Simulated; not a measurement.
# CoSi2: relaxing cell and atoms, part 3 of 4

The task, for CoSi2: 4 runs in a chain (relaxing cell and atoms).

DFT PBEsol, scalar-relativistic, plane waves, PAW.

**4. Relaxing cell and atoms**

It takes the final geometry of step 2: the cell is strained.

The input, input.yaml:

```yaml
crystal:
  lattice:
    - [5.3654093204, 0.0, 0.0]
    - [0.0, 5.3654093204, 0.0]
    - [0.0, 0.0, 5.2697881642]
  atoms:
    - { symbol: Co, position: [0.0, 0.0, 0.0] }
    - { symbol: Co, position: [0.0, 0.5, 0.5] }
    - { symbol: Co, position: [0.5, 0.0, 0.5] }
    - { symbol: Co, position: [0.5, 0.5, 0.0] }
    - { symbol: Si, position: [0.25, 0.25, 0.25] }
    - { symbol: Si, position: [0.75, 0.75, 0.75] }
    - { symbol: Si, position: [0.25, 0.75, 0.75] }
    - { symbol: Si, position: [0.75, 0.25, 0.25] }
    - { symbol: Si, position: [0.75, 0.25, 0.75] }
    - { symbol: Si, position: [0.25, 0.75, 0.25] }
    - { symbol: Si, position: [0.75, 0.75, 0.25] }
    - { symbol: Si, position: [0.25, 0.25, 0.75] }
scf:
  occupations: { method: methfessel_paxton, width: 0.1 }
output:
  forces: true
  stress: true
  eigenvalues: true
kpoints:
  mp_grid: { grid: [10, 10, 10] }
hamiltonian:
  xc: pbesol
relax:
  f_tol: 0.005
  adjacent_minimum: "off"
  cell: { stress_tol: 0.03, fix: [a, b, angles] }
```

Launch:

```console
> dft run input.yaml --threads 4 --pin off --max-ram 10240MiB --backend cpu --events-out ev --progress --plain --runs-dir out
```

The log of the run:

```text
Warning: RAYON_NUM_THREADS=4 ignored (pool sized by the plan → 4); use --threads N
Engine: dft, x86_64-unknown-linux-gnu
Pseudopotentials: kind: paw
Pseudopotential: Co, paw, valence charge 17, recommended cutoff 420 eV (normal), Co.paw
Pseudopotential: Si, paw, valence charge 4, recommended cutoff 420 eV (normal), Si.paw
Functional definition: PBEsol
  exchange = pbesol_x
  correlation = pbesol_c
Crystal: 12 atoms, lattice volume = 151.705 Å³
Basis set: ecut = 420 eV, 2953 PW (Γ), exchange–correlation on 72×72×72 points (8 copies of the dense FFT grid, shifted against one another)
Bands: 62, of which v1, the nominal top of the filled ones, is band 50 counted from 1 (49 counted from 0)
Symmetry: 64 space group operations
Space group: I4/mmm (ITA 139), of the structure as read, at distance tolerance 5.3e-5 Å
k-points: 126 of 1000
Non-local potential: Co, projectors of the file, l = 0: 3, l = 1: 2, l = 2: 3, l = 3: 1
Non-local potential: Si, projectors of the file, l = 0: 2, l = 1: 2, l = 2: 2
PAW form: soft (Blöchl's): semilocal exchange-correlation on the pseudo side does not see the compensation charge
PAW frozen core: Co, regenerated for the run's functional, and the local potential with it (the file was generated under x = pbe(κ = 0.804, μ = 0.2195149727645171), c = pbe(β = 0.06672455060314922))
PAW frozen core: Si, regenerated for the run's functional, and the local potential with it (the file was generated under x = pbe(κ = 0.804, μ = 0.2195149727645171), c = pbe(β = 0.06672455060314922))
PAW one-centre angular grid: Co, 590 points (default); XC on 64 Gauss nodes
PAW one-centre angular grid: Si, 110 points (default); XC on 64 Gauss nodes
Initial density: superposition of atomic densities (neutral atoms: chi_scale 0, normalization atom), corrected by the library's trained network
Initial wavefunctions: pseudopotential atomic-orbital guess
Functional: x = pbesol(κ = 0.804, μ = 0.12345679012345678), c = pbesol(β = 0.046)
SCF iter   1: F=—  HF=-25350.891149 eV  |F-HF|=—  |Δ(HF+E_count)|=         —  Δρ=1.69e-2  dr2=3.00e-1  ethr=1.77e-3  ⟨swp⟩=7.3  Hψ=32376  notcnv=0  defer=82
preconditioner: auto → Kerker (q_TF=auto, 2.545 Å⁻¹)  [metal: Δε(μ)=0.009 eV  Ē_g=7.088 eV  σ=0.100 eV  W_gap=0.07  n_scr=32 (ndim 8)  ℏωp=24.9 eV  f_vac=0.003  D(μ)=4.14/eV (n_scr^D=26)]
SCF iter   2: F=—  HF=-25350.862349 eV  |F-HF|=—  |Δ(HF+E_count)|=   2.88e-2  S|Δr|=    0.00e0  Δρ=5.79e-3  dr2=4.75e-2  ethr=3.00e-4  ⟨swp⟩=2.0  Hψ=9816  notcnv=0  defer=621
SCF iter   3: F=—  HF=-25350.859006 eV  |F-HF|=—  |Δ(HF+E_count)|=   3.34e-3  S|Δr|=    0.00e0  Δρ=1.22e-3  dr2=2.87e-3  ethr=4.75e-5  ⟨swp⟩=2.1  Hψ=9081  notcnv=0  defer=621
SCF iter   4: F=—  HF=-25350.859253 eV  |F-HF|=—  |Δ(HF+E_count)|=   2.47e-4  S|Δr|=    0.00e0  Δρ=5.25e-4  dr2=6.32e-4  ethr=2.87e-6  ⟨swp⟩=2.0  Hψ=10525  notcnv=0  defer=621
SCF iter   5: F=—  HF=-25350.859302 eV  |F-HF|=—  |Δ(HF+E_count)|=   4.84e-5  S|Δr|=    0.00e0  Δρ=3.69e-4  dr2=1.49e-4  ethr=6.32e-7  ⟨swp⟩=2.0  Hψ=11137  notcnv=0  defer=621
SCF iter   6: F=—  HF=-25350.859289 eV  |F-HF|=—  |Δ(HF+E_count)|=   1.30e-5  S|Δr|=    0.00e0  Δρ=1.17e-4  dr2=1.35e-5  ethr=1.49e-7  ⟨swp⟩=2.0  Hψ=9900  notcnv=0  defer=621
SCF iter   7: F=—  HF=-25350.859339 eV  |F-HF|=—  |Δ(HF+E_count)|=   5.08e-5  S|Δr|=    0.00e0  Δρ=6.10e-5  dr2=3.25e-6  ethr=1.35e-8  ⟨swp⟩=1.0  Hψ=7156  notcnv=0  defer=621
SCF iter   8: F=-25350.859339 eV  HF=-25350.859339 eV  |F-HF|=1.36e-8  |Δ(HF+E_count)|=   1.94e-7  S|Δr|=    0.00e0  Δρ=5.13e-6  dr2=2.43e-8  ethr=1.00e-10  ⟨swp⟩=10.6  Hψ=38059  notcnv=0
SCF 1 converged in 8 iterations: F = -25350.859339 eV  dr2 = 2.43e-8
relax step   1: F+E_penalty+E_count = -25350.85933923 eV  Δ(F+E_penalty+E_count) = +0.000e0 eV  max|allowed force component| = 7.052e-18 eV/Å  Δτ_max = 0.0000 Å  P = -2.250 GPa  Ω = 151.705 Å³  fix = [a, b, alpha, beta, gamma]  reactions: a -2.875, b -2.875 GPa  (8 SCF iters, dr2 threshold 1.00e-7 eV, accepted)
Crystal: 12 atoms, lattice volume = 151.404 Å³
Initial density: handed on by an earlier stage of this run
Initial wavefunctions: those handed on with the density
iter 1 solved again at ethr=4.36e-8 eV; its pass at ethr=3.10e-3 eV (dr2=4.36e-5 eV) is discarded
SCF iter   1: F=—  HF=-25350.860830 eV  |F-HF|=—  |Δ(HF+E_count)|=         —  Δρ=2.39e-4  dr2=5.36e-5  ethr=4.36e-8  ⟨swp⟩=3.1  Hψ=37709  notcnv=0
preconditioner: auto → Kerker (q_TF=auto, 2.546 Å⁻¹)  [metal: Δε(μ)=0.001 eV  Ē_g=7.111 eV  σ=0.100 eV  W_gap=0.01  n_scr=32 (ndim 8)  ℏωp=24.9 eV  f_vac=0.000  D(μ)=3.95/eV (n_scr^D=26)]
SCF iter   2: F=—  HF=-25350.860873 eV  |F-HF|=—  |Δ(HF+E_count)|=   4.27e-5  S|Δr|=    0.00e0  Δρ=1.23e-4  dr2=2.09e-5  ethr=4.36e-8  ⟨swp⟩=1.2  Hψ=8269  notcnv=0
SCF iter   3: F=—  HF=-25350.860868 eV  |F-HF|=—  |Δ(HF+E_count)|=   4.27e-6  S|Δr|=    0.00e0  Δρ=4.08e-5  dr2=4.10e-6  ethr=2.09e-8  ⟨swp⟩=1.4  Hψ=9655  notcnv=0
SCF iter   4: F=-25350.860867 eV  HF=-25350.860868 eV  |F-HF|=2.12e-7  |Δ(HF+E_count)|=   7.89e-7  S|Δr|=    0.00e0  Δρ=1.37e-5  dr2=3.57e-7  ethr=1.20e-9  ⟨swp⟩=6.0  Hψ=31177  notcnv=0
SCF 2 converged in 4 iterations: F = -25350.860867 eV  dr2 = 3.57e-7
relax step   2: F+E_penalty+E_count = -25350.86086748 eV  Δ(F+E_penalty+E_count) = -1.528e-3 eV  max|allowed force component| = 4.604e-17 eV/Å  Δτ_max = 0.0000 Å  P = -1.874 GPa  Ω = 151.404 Å³  energy of the carried Pulay correction = +1.526e-4 eV  fix = [a, b, alpha, beta, gamma]  reactions: a -2.578, b -2.578 GPa  (4 SCF iters, dr2 threshold 1.20e-6 eV, accepted)
Crystal: 12 atoms, lattice volume = 151.141 Å³
iter 1 solved again at ethr=3.60e-8 eV; its pass at ethr=3.10e-3 eV (dr2=3.60e-5 eV) is discarded
SCF iter   1: F=—  HF=-25350.861341 eV  |F-HF|=—  |Δ(HF+E_count)|=         —  Δρ=2.03e-4  dr2=4.15e-5  ethr=3.60e-8  ⟨swp⟩=3.0  Hψ=37700  notcnv=0
preconditioner: auto → Kerker (q_TF=auto, 2.547 Å⁻¹)  [metal: Δε(μ)=0.020 eV  Ē_g=7.121 eV  σ=0.100 eV  W_gap=0.16  n_scr=32 (ndim 8)  ℏωp=24.9 eV  f_vac=0.000  D(μ)=3.93/eV (n_scr^D=26)]
SCF iter   2: F=—  HF=-25350.861381 eV  |F-HF|=—  |Δ(HF+E_count)|=   4.03e-5  S|Δr|=    0.00e0  Δρ=1.09e-4  dr2=1.76e-5  ethr=3.60e-8  ⟨swp⟩=1.0  Hψ=7812  notcnv=0
SCF iter   3: F=—  HF=-25350.861378 eV  |F-HF|=—  |Δ(HF+E_count)|=   3.66e-6  S|Δr|=    0.00e0  Δρ=3.19e-5  dr2=2.71e-6  ethr=1.76e-8  ⟨swp⟩=1.8  Hψ=11137  notcnv=0
SCF iter   4: F=-25350.861377 eV  HF=-25350.861377 eV  |F-HF|=1.55e-7  |Δ(HF+E_count)|=   4.06e-7  S|Δr|=    0.00e0  Δρ=1.24e-5  dr2=2.73e-7  ethr=5.40e-10  ⟨swp⟩=3.5  Hψ=29518  notcnv=0
the search or the solves at the SCF's close seem to have found levels that the self-consistency loop had missed (the run counts 1). By its estimate they hold under 1e-12 electrons; where the run keeps them, the occupations were computed again with them
SCF 3 converged in 4 iterations: F = -25350.861377 eV  dr2 = 2.73e-7
relax step   3: F+E_penalty+E_count = -25350.86137725 eV  Δ(F+E_penalty+E_count) = -5.098e-4 eV  max|allowed force component| = 4.995e-17 eV/Å  Δτ_max = 0.0000 Å  P = -1.543 GPa  Ω = 151.141 Å³  energy of the carried Pulay correction = +2.859e-4 eV  fix = [a, b, alpha, beta, gamma]  reactions: a -2.317, b -2.317 GPa  (4 SCF iters, dr2 threshold 5.40e-7 eV, accepted)
Initial wavefunctions: pseudopotential atomic-orbital guess (no wavefunctions were taken with the density)
iter 1 solved again at ethr=4.11e-6 eV; its pass at ethr=3.10e-3 eV (dr2=4.11e-3 eV) is discarded
SCF iter   1: F=—  HF=-25350.861074 eV  |F-HF|=—  |Δ(HF+E_count)|=         —  Δρ=2.55e-5  dr2=5.22e-7  ethr=4.11e-6  ⟨swp⟩=2.9  Hψ=49748  notcnv=0
eigensolver tolerance schedule: the retry pair's looser diagonalisation over-reported the residual by 7868.29 of it (diagonalisation noise at an unbounded share of the residual, at the tolerance the schedule requests for it); recorded, not acted on — ethr = c·dr2/N_el stays at c = 1.0e-1
SCF iter   2: F=—  HF=-25350.861122 eV  |F-HF|=—  |Δ(HF+E_count)|=   4.77e-5  S|Δr|=    0.00e0  Δρ=8.63e-6  dr2=1.09e-7  ethr=5.22e-10  ⟨swp⟩=2.9  Hψ=15412  notcnv=0
SCF iter   3: F=—  HF=-25350.861122 eV  |F-HF|=—  |Δ(HF+E_count)|=   7.50e-9  S|Δr|=    0.00e0  Δρ=4.58e-6  dr2=4.19e-8  ethr=1.09e-10  ⟨swp⟩=1.6  Hψ=10165  notcnv=0
SCF iter   4: F=—  HF=-25350.861122 eV  |F-HF|=—  |Δ(HF+E_count)|=   7.90e-9  S|Δr|=    0.00e0  Δρ=2.23e-6  dr2=6.07e-9  ethr=4.19e-11  ⟨swp⟩=2.3  Hψ=11672  notcnv=0
SCF iter   5: F=—  HF=-25350.861122 eV  |F-HF|=—  |Δ(HF+E_count)|=  4.62e-10  S|Δr|=    0.00e0  Δρ=2.97e-7  dr2=2.01e-10  ethr=6.07e-12  ⟨swp⟩=2.5  Hψ=11700  notcnv=0
SCF iter   6: F=—  HF=-25350.861122 eV  |F-HF|=—  |Δ(HF+E_count)|=  3.64e-11  S|Δr|=    0.00e0  Δρ=2.74e-7  dr2=9.32e-11  ethr=1.00e-12  ⟨swp⟩=6.3  Hψ=28368  notcnv=0
SCF iter   7: F=-25350.861122 eV  HF=-25350.861122 eV  |F-HF|=3.64e-12  |Δ(HF+E_count)|=  1.09e-11  S|Δr|=    0.00e0  Δρ=5.70e-8  dr2=3.46e-12  ethr=1.00e-12  ⟨swp⟩=3.0  Hψ=26254  notcnv=0
SCF 4 converged in 7 iterations: F = -25350.861122 eV  dr2 = 3.46e-12
relax step   4: F+E_penalty+E_count = -25350.86112187 eV  Δ(F+E_penalty+E_count) = +2.554e-4 eV  max|allowed force component| = 5.638e-17 eV/Å  Δτ_max = 0.0000 Å  P = -1.547 GPa  Ω = 151.141 Å³  fix = [a, b, alpha, beta, gamma]  reactions: a -2.319, b -2.319 GPa  stress off target by 1.14e-3 GPa on what of the cell is left free  SCF on the basis re-selected at this cell (its energy is not comparable with the rows above)  (7 SCF iters)
basis re-selected at this cell: Δ(F+E_penalty+E_count) = +2.554e-4 eV, ΔP = -0.004 GPa vs the last step (what re-selecting the basis moved, of the pressure what is left beyond the Pulay correction that the steps carried, after the strain that the cell walked since its last selection, with what the two solves' SCF thresholds leave and, on support functions, any second-order correction that the steps lacked; it is no measure of the basis error at this ecutwfc). This SCF's stress stands 1.14e-3 GPa from its target on what of the cell is left free (relax.cell.stress_tol is 3.00e-2 GPa) and its largest allowed force component is 5.64e-17 eV/Å (relax.f_tol is 5.00e-3 eV/Å): within both
SCF converged after 7 iterations
Stability not checked: this state was not tested for a lower state beside it, because cold or Methfessel-Paxton smearing, or corrected tetrahedra, fill the levels in a way that the test cannot read (fill_not_monotonic; see scf.lower_state_search)
Free energy (F): -25350.861122 eV
Harris-Foulkes:  -25350.861122 eV  (|F-HF|=3.64e-12)
Internal energy: -25350.861474 eV  (E = F + TS)
E sigma→0 (E₀):  -25350.861210 eV
Entropy (-TS):   0.000352 eV (0.029 meV/atom)
Fermi energy:    13.035540 eV
--- Per-component energies (eV) ---
  E_band       = -1118.795794
  E_kinetic    = 2196.146981
  E_local      = -16314.289178  (includes V_loc(G=0)·N_el)
  E_nonlocal   = 2014.614569
  E_hartree    = 7094.368177
  E_xc         = -1090.368510
  E_vxc        = -1222.308547  (∫ρ·V_xc dr)
  E_paw        = -9927.031640  (= ΣΔE_a)
  E_vpaw       = -1981.696127  (= ΣTr[D̂ρ^β])
  E_aug_tail   = 0.000401  (compensation charges beyond the density's cutoff)
  E_ewald      = -9325.308437
  E_core_change = 1.006162  (= ΣΔE_core)
  E_smearing   = 0.000352  (= −TS)
  E_closure    = -0.000000  (closes the sum)
  Σ components = -25350.861122   (vs F -25350.861122, Δ=0.00e0)
--- Forces (eV/Å), atoms counted from 1 ---
  atom   1  Co    -0.00000000    -0.00000000     0.00000000
  atom   2  Co    -0.00000000     0.00000000    -0.00000000
  atom   3  Co     0.00000000    -0.00000000    -0.00000000
  atom   4  Co    -0.00000000     0.00000000    -0.00000000
  atom   5  Si     0.00000000    -0.00000000     0.00000000
  atom   6  Si    -0.00000000     0.00000000    -0.00000000
  atom   7  Si     0.00000000    -0.00000000     0.00000000
  atom   8  Si    -0.00000000     0.00000000    -0.00000000
  atom   9  Si     0.00000000    -0.00000000     0.00000000
  atom  10  Si    -0.00000000    -0.00000000    -0.00000000
  atom  11  Si     0.00000000    -0.00000000     0.00000000
  atom  12  Si    -0.00000000     0.00000000    -0.00000000
  max |Σ_I F_I| component: 1.04e-17 eV/Å
--- Stress (GPa, compression-positive) ---
       -2.319229      -0.000000       0.000000
        0.000000      -2.319229      -0.000000
        0.000000       0.000000      -0.001143
  P = ⅓ Tr σ = -1.5465 GPa (-15.465 kbar)
--- Band table (eV; the first three rows and the last of 126) ---
  k-point 0: bands = ["-81.4302", "-81.4301", "-81.4301", "-81.4301", "-44.8995", "-44.8995", "-44.8979", "-44.8979", "-44.8977", "-44.8977", "-44.8968", "-44.8968", "-44.8750", "-44.8733", "-44.8733", "-44.8723", "-0.2146", "3.8379", "3.8379", "4.1699", "5.7198", "5.7198", "5.7332", "6.3870", "6.6596", "6.6596", "8.8143", "8.9207", "8.9207", "9.2526", "9.2526", "9.2573", "9.2573", "9.5124", "9.5124", "10.9605", "10.9605", "11.0342", "11.0342", "11.0387", "11.0511", "11.0511", "11.0830", "11.0830", "11.1182", "11.1390", "11.6716", "11.6982", "11.6982", "13.9883", "14.6138", "14.7706", "14.7706", "15.8695", "15.9783", "15.9783", "16.3657", "16.3798", "16.3798", "16.6125", "16.6579", "16.6579"]
  k-point 1: bands = ["-81.4302", "-81.4301", "-81.4301", "-81.4301", "-44.8995", "-44.8995", "-44.8979", "-44.8979", "-44.8977", "-44.8977", "-44.8969", "-44.8969", "-44.8750", "-44.8733", "-44.8733", "-44.8724", "-0.1615", "3.7470", "3.8791", "3.8791", "5.7706", "5.7706", "6.2172", "6.4282", "6.5042", "6.5042", "8.7180", "8.9207", "8.9207", "9.2274", "9.2274", "9.2340", "9.2340", "9.4095", "9.4095", "10.9608", "10.9608", "11.0532", "11.0752", "11.0752", "11.0943", "11.1326", "11.1326", "11.1775", "11.2131", "11.2131", "11.6550", "11.7443", "11.7443", "14.0430", "14.6091", "14.8433", "14.8433", "15.5942", "15.5942", "15.8779", "16.1197", "16.1197", "16.4396", "16.4916", "17.5188", "17.5188"]
  k-point 2: bands = ["-81.4302", "-81.4301", "-81.4301", "-81.4301", "-44.8993", "-44.8993", "-44.8979", "-44.8979", "-44.8978", "-44.8978", "-44.8969", "-44.8969", "-44.8748", "-44.8733", "-44.8733", "-44.8726", "-0.0025", "3.0209", "4.0021", "4.0021", "5.9221", "5.9221", "6.1330", "6.1330", "6.5504", "7.1164", "8.4599", "8.6688", "8.6688", "8.9222", "8.9222", "9.1651", "9.1651", "9.7618", "9.7618", "10.9554", "10.9616", "10.9616", "11.0487", "11.0487", "11.0956", "11.3613", "11.3627", "11.3627", "11.4244", "11.4244", "11.6073", "11.9291", "11.9291", "14.1691", "14.5948", "14.7607", "14.7607", "15.0714", "15.0714", "15.8991", "15.9063", "16.5497", "16.5497", "16.8756", "17.6721", "18.5346"]
  k-point 125: bands = ["-81.4301", "-81.4301", "-81.4301", "-81.4301", "-44.8987", "-44.8987", "-44.8987", "-44.8987", "-44.8973", "-44.8973", "-44.8973", "-44.8973", "-44.8734", "-44.8734", "-44.8734", "-44.8734", "3.1469", "3.1469", "3.1469", "3.1469", "3.7114", "3.7114", "3.7114", "3.7114", "9.3488", "9.3488", "9.3488", "9.3488", "9.4048", "9.4048", "9.4048", "9.4048", "10.8095", "10.8095", "10.8095", "10.8095", "11.3707", "11.3707", "11.3707", "11.3707", "11.3836", "11.3836", "11.3836", "11.3836", "12.4853", "12.4853", "12.4853", "12.4853", "12.6353", "12.6353", "12.6353", "12.6353", "15.7595", "15.7595", "15.7595", "15.7595", "16.5109", "16.5109", "16.5109", "16.5109", "16.5369", "16.5369"]
--- Relaxed structure (3 steps of the walk, 3 accepted, 1 SCFs on fresh bases) ---
  F+E_penalty+E_count = -25350.86112187 eV   max|allowed force component| = 5.638e-17 eV/Å   (the final SCF, on the basis selected at the relaxed cell)
  cell:  # Å, volume = 151.1413 Å³
    - [5.3654093204, 7.57530287465847e-129, -5.546517834740094e-130]
    - [7.57530287465847e-129, 5.3654093204, -1.3974854724423098e-128]
    - [-5.447669002047078e-130, -1.37257979075656e-128, 5.250219912127111]
  atoms:
    - { symbol: Co, position: [-1.3315410635464753e-35, 1.2278943979161168e-36, -1.152194350941077e-35] }
    - { symbol: Co, position: [-5.848907134286032e-36, 0.49999999999999994, 0.49999999999999994] }
    - { symbol: Co, position: [0.49999999999999994, 6.659348474312746e-37, 0.49999999999999994] }
    - { symbol: Co, position: [0.49999999999999994, 0.49999999999999994, -1.252126540387696e-35] }
    - { symbol: Si, position: [0.24999999999999997, 0.24999999999999997, 0.24999999999999997] }
    - { symbol: Si, position: [0.7499999999999999, 0.7499999999999999, 0.75] }
    - { symbol: Si, position: [0.24999999999999997, 0.7499999999999999, 0.75] }
    - { symbol: Si, position: [0.7499999999999999, 0.24999999999999997, 0.24999999999999997] }
    - { symbol: Si, position: [0.7499999999999999, 0.24999999999999997, 0.75] }
    - { symbol: Si, position: [0.24999999999999997, 0.7499999999999999, 0.24999999999999997] }
    - { symbol: Si, position: [0.7499999999999999, 0.7499999999999999, 0.24999999999999997] }
    - { symbol: Si, position: [0.24999999999999997, 0.24999999999999997, 0.75] }
```

Wall time 46 s (4 threads of Intel Xeon Platinum 8488C (Sapphire Rapids), shared host); peak memory 1.2 GiB.

Relaxation path:

| step | E - E(step 1) (eV/cell) | largest force component (eV/Å) | pressure (GPa) | volume (Å³) |
| --- | --- | --- | --- | --- |
| 1 | 0.0000 | 0.0000 | -2.25 | 151.70 |
| 2 | -0.0015 | 0.0000 | -1.87 | 151.40 |
| 3 | -0.0020 | 0.0000 | -1.54 | 151.14 |
| 4 | -0.0018 | 0.0000 | -1.55 | 151.14 |

Step 1 is the start. Step 4 repeats the geometry before it on a plane-wave basis chosen anew for that cell, so its energy need not be comparable with the rows above.

|  | before | after | change |
| --- | --- | --- | --- |
| a (Å) | 5.365 | 5.365 | 0.0 % |
| b (Å) | 5.365 | 5.365 | 0.0 % |
| c (Å) | 5.270 | 5.250 | -0.4 % |
| volume (Å³/atom) | 12.64 | 12.60 | -0.4 % |
| shortest distance (Å) | 2.310 | 2.307 | -0.1 % |
| space group (0.01 Å) | I4/mmm | I4/mmm | same |

Forces and stress were held to the start's 64 operations: a distortion of lower symmetry was not tested.

[end of part 3 of 4]
